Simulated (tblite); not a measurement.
# C6H15Cl3SSi2: the cost of one run

Programs: PySCF 2.14.0 with density-fitted response routines of our own, and tblite 0.8.0. All values are computed, except where a source is named. Atoms count from 0 throughout.

### 1 The molecule as given

27 atoms, charge 0, multiplicity 1; geometry from: MMFF94s geometry.

Bonds of the start (Å): C0–C1 1.53, C0–H12 1.09, C0–H13 1.10, C0–H14 1.08, C1–C2 1.54, C1–C3 1.54, C1–S4 1.83, C2–H15 1.09, C2–H16 1.11, C2–H17 1.09, C3–H18 1.10, C3–H19 1.08, C3–H20 1.09, C6–H21 1.09, C6–H22 1.08, C6–H23 1.10, C9–H24 1.09, C9–H25 1.09, C9–H26 1.10, S4–Si5 2.15, Si5–C6 1.86, Si5–Cl7 2.04, Si5–Si8 2.32, Si8–C9 1.84 and more.

### 2 GFN2-xTB relaxation, conformer 1

Job settings and geometry (Å):

```
{"job": {"xc": "GFN2-xTB", "basis": "xTB", "kind": "relax"}, "charge": 0, "multiplicity": 1}
C     -2.824900    -0.833900    -0.298200
C     -1.877600     0.368800    -0.297600
C     -1.624100     0.858400     1.143500
C     -2.518600     1.515400    -1.104200
S     -0.322900    -0.053700    -1.169800
Si     1.033100    -1.239000    -0.000300
C      2.071500    -2.199900    -1.212000
Cl     0.047400    -2.594000     1.169600
Si     2.494100     0.054100     1.254800
C      3.168300     1.420100     0.221000
Cl     1.607500     0.852000     2.922900
Cl     4.039500    -1.074200     1.978700
H     -3.027600    -1.192200    -1.304600
H     -3.799800    -0.549600     0.126100
H     -2.467500    -1.661000     0.298800
H     -0.932500     1.702900     1.175400
H     -2.569000     1.220000     1.590400
H     -1.260500     0.067300     1.797700
H     -3.469900     1.817700    -0.638400
H     -2.730900     1.210400    -2.122000
H     -1.879500     2.403400    -1.122100
H      2.641900    -1.535800    -1.862300
H      1.448800    -2.827900    -1.830900
H      2.775200    -2.863500    -0.693400
H      2.383100     2.094200    -0.136000
H      3.687600     1.031600    -0.656400
H      3.887400     2.034700     0.781500
```

Started as:

```sh
> OMP_NUM_THREADS=1 python ens_run.py task.json out
```

This one command runs the whole study; its stages follow in the order run.

Q: Estimate the wall time of this first job on 1 thread of Arm Neoverse N1, shared host.

About 7.2 s.
